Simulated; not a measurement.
# C3H7 radical (built from SMILES C1CC1.[H]): search for a transition state

Is there a first-order saddle for this hydrogen abstraction, which should form H1–H5 and break H1–C2, and which two structures does it connect?

The runs use an electronic-structure code, Gaussian basis; PBE0-D4, def2-SVP first, then def2-TZVP.

30 further runs of the same task are left out: 30 set aside as unsound or not needed.

### Step 1. The system as given

The guess: 10 atoms, charge 0, spin multiplicity 2.

Atoms are counted from 1 here; the program's logs count them from 0.

Bond lengths: C2–C3 1.480 Å, C2–C4 1.480 Å, C2–H6 1.077 Å, C3–C4 1.508 Å, C3–H7 1.083 Å, C3–H8 1.080 Å, C4–H9 1.082 Å, C4–H10 1.081 Å. Angles: C3–C2–C4 61.2°, C3–C2–H6 123.1°, C4–C2–H6 123.1°, C2–C3–C4 59.4°, C2–C3–H7 118.8°, C2–C3–H8 118.8°, C4–C3–H7 119.2°, C4–C3–H8 117.5°, H7–C3–H8 113.2°, C2–C4–C3 59.4°, C2–C4–H9 119.0°, C2–C4–H10 118.7°, C3–C4–H9 119.3°, C3–C4–H10 117.4°, H9–C4–H10 113.2°.

Geometry (Å):

| atom | x (Å) | y (Å) | z (Å) |
| --- | --- | --- | --- |
| H1 | -0.66630 | -0.72960 | 1.32110 |
| C2 | 0.17680 | -0.60700 | 0.21420 |
| C3 | 0.70160 | 0.74660 | -0.07440 |
| C4 | -0.36390 | 0.13360 | -0.94800 |
| H5 | -1.27100 | -0.80360 | 2.08850 |
| H6 | 0.77010 | -1.50040 | 0.11750 |
| H7 | 1.70870 | 0.84450 | -0.45940 |
| H8 | 0.41020 | 1.56530 | 0.56770 |
| H9 | -0.10570 | -0.19600 | -1.94600 |
| H10 | -1.36050 | 0.54680 | -0.88120 |

Distances that are to change: H1–H5 0.98 Å, H1–C2 1.40 Å.

### Step 2. Constrained relaxation of the guess

hold/in.yaml reads:

```yaml
crystal:
  periodic: [false, false, false]
  atoms:
    - {symbol: H, position_ang: [-0.666300, -0.729600, 1.321100]}
    - {symbol: C, position_ang: [0.176800, -0.607000, 0.214200]}
    - {symbol: C, position_ang: [0.701600, 0.746600, -0.074400]}
    - {symbol: C, position_ang: [-0.363900, 0.133600, -0.948000]}
    - {symbol: H, position_ang: [-1.271000, -0.803600, 2.088500]}
    - {symbol: H, position_ang: [0.770100, -1.500400, 0.117500]}
    - {symbol: H, position_ang: [1.708700, 0.844500, -0.459400]}
    - {symbol: H, position_ang: [0.410200, 1.565300, 0.567700]}
    - {symbol: H, position_ang: [-0.105700, -0.196000, -1.946000]}
    - {symbol: H, position_ang: [-1.360500, 0.546800, -0.881200]}
basis:
  gaussian: {orbitals: def2-SVP}
magnetization: {spin_polarized: true, initial_magnetization: 1}
hamiltonian: {xc: pbe0, dispersion: d4}
relax: {f_tol: 0.08, max_steps: 120, escape_saddle: false, constraints: [{distance: [0, 4]}, {distance: [0, 1]}]}
```

The command line of these runs was not kept.

Further steps of the session: Saddle search in the small basis; Saddle search in triple zeta; Checking the order of the point; Relaxing after a step of 0.30 Å one way along the mode; Relaxing after a step of 0.30 Å the other way along the mode.

Q: Predict the outcome of this session. Wanted: imaginary mode; barrier from the start side; barrier from the end side; energy of the step; pairs that change; zero-point energy at the saddle.

The runs gave:

```
                       quantity                       value
                 imaginary mode                   851i cm⁻¹
    barrier from the start side                 49.6 kJ/mol
      barrier from the end side                 20.5 kJ/mol
             energy of the step                +29.0 kJ/mol
              pairs that change  H1–H5 formed, H1–C2 broken
zero-point energy at the saddle                    2.141 eV
```

What this shows: One imaginary mode, 851i cm⁻¹, makes this a first-order saddle. The two relaxations end on the structures that were planned. At PBE0-D4/def2-TZVP the electronic barrier is 49.6 kJ/mol, about 20 kT at 298 K, and the step runs 29.0 kJ/mol uphill. A step off the saddle overshot and began above it in energy, so the link to its end is likely but not proven. The ends are the nearest minima, not always the lowest complexes.

Time and hardware: 132 of the runs behind this took 0.05 to 70 s of wall time each (median 1.7 s), on 4 threads (processor not recorded). For example: PBE0-D4/def2-TZVP relaxation (3 runs, 2 to 9 atoms), 0.15 to 4.5 s each; PBE0-D4/def2-SVP (10 atoms), 3.1 s; PBE0-D4/def2-TZVP (2 runs, 10 atoms), 20 to 30 s each; PBE0-D4/def2-TZVP vibrational analysis (6 runs, 2 to 10 atoms), 0.2 to 55 s each. Each time covers all that its run computed. The program was a development build.
